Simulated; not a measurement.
**Ba2YRuO6: a trial structure relaxed**

Where does Ba2YRuO6 go from the start given, structure reported for this formula (Fm-3m, No. 225)?

Computed with an electronic-structure code (DFT PBE, scalar-relativistic, plane waves, PAW, unless a step's input says otherwise).

The structure is cubic, space group Fm-3m (No. 225). Conventional cell: a = 8.339 Å, b = 8.339 Å, c = 8.339 Å, α = 90.00°, β = 90.00°, γ = 90.00°. Ba (site symmetry -43m) has 12 O at 2.95 Å as nearest neighbours. Y (site symmetry m-3m) is surrounded by 6 O at 2.22 Å. Ru (site symmetry m-3m) has 6 O at 1.95 Å as nearest neighbours. O (site symmetry 4mm) has 1 Ru at 1.95 Å and 1 Y at 2.22 Å as nearest neighbours.

Structure file:

```xyz
10
Lattice="0.0000 4.1695 4.1695 4.1695 0.0000 4.1695 4.1695 4.1695 0.0000" Properties=species:S:1:pos:R:3 pbc="T T T"
Ba    2.0848    2.0848    2.0848
Ba    6.2543    6.2543    6.2543
Y     0.0000    0.0000    0.0000
Ru    4.1695    4.1695    4.1695
O     2.2157    4.1695    4.1695
O     4.1695    2.2157    4.1695
O     6.1233    4.1695    4.1695
O     4.1695    6.1233    4.1695
O     4.1695    4.1695    2.2157
O     4.1695    4.1695    6.1233
```

The structure above is the start of the run; the results belong to its end.

Formation energies count from the elements, computed with the same settings in runs not shown here.

```
                          quantity                                                                      value
               cell (conventional)  a = 8.404 Å, b = 8.404 Å, c = 8.404 Å, α = 90.00°, β = 90.00°, γ = 90.00°
                       space group                                                            Fm-3m (No. 225)
                            volume                                                              14.84 Å³/atom
                   gap on the mesh                                                                    0.16 eV
formation energy from the elements                                                             -2.456 eV/atom
                    largest moment                                                                    1.51 μB
```

What this shows: The space group stayed Fm-3m, and from the first guess the volume went from 14.50 to 14.84 Å³/atom. With -2.46 eV/atom it lies under the elements, which doesn't yet make it stable against other compounds of them.

Q: Write the input and the launch command of the relaxation that these results rest on.

The input that was run (others would do too):

input.yaml

```yaml
crystal:
  lattice:
    - [0.0, 4.1695, 4.1695]
    - [4.1695, 0.0, 4.1695]
    - [4.1695, 4.1695, 0.0]
  atoms:
    - { symbol: Ba, position: [0.25, 0.25, 0.25] }
    - { symbol: Ba, position: [0.75, 0.75, 0.75] }
    - { symbol: "Y", position: [0.0, 0.0, 0.0] }
    - { symbol: Ru, position: [0.5, 0.5, 0.5], spin: 1.62 }
    - { symbol: O, position: [0.7343, 0.2657, 0.2657], spin: 0.13 }
    - { symbol: O, position: [0.2657, 0.7343, 0.2657], spin: 0.13 }
    - { symbol: O, position: [0.2657, 0.7343, 0.7343], spin: 0.13 }
    - { symbol: O, position: [0.7343, 0.2657, 0.7343], spin: 0.13 }
    - { symbol: O, position: [0.2657, 0.2657, 0.7343], spin: 0.13 }
    - { symbol: O, position: [0.7343, 0.7343, 0.2657], spin: 0.13 }
basis:
  ecutwfc: 420
kpoints:
  mp_grid: { grid: [8, 8, 8] }
hamiltonian:
  xc: pbe
scf:
  occupations: { method: gaussian, width: 0.01 }
output:
  forces: true
  stress: true
  eigenvalues: true
  populations: true
magnetization:
  spin_polarized: true
relax:
  adjacent_minimum: "off"
  f_tol: 0.01
  max_steps: 80
  cell: { stress_tol: 0.05 }
```

The run is started by

```console
$ dft run input.yaml --threads 1 --pin off --max-ram 2560MiB --backend cpu --events-out ev --progress --plain --runs-dir out
```

Wall times with 10 atoms in the input: PBE single point, 20 s; PBE cell relaxation, 5.7 min. They ran on one thread of Arm Neoverse V1. Each time covers all that its run computed. The hosts were shared with other jobs. The program was a development build.
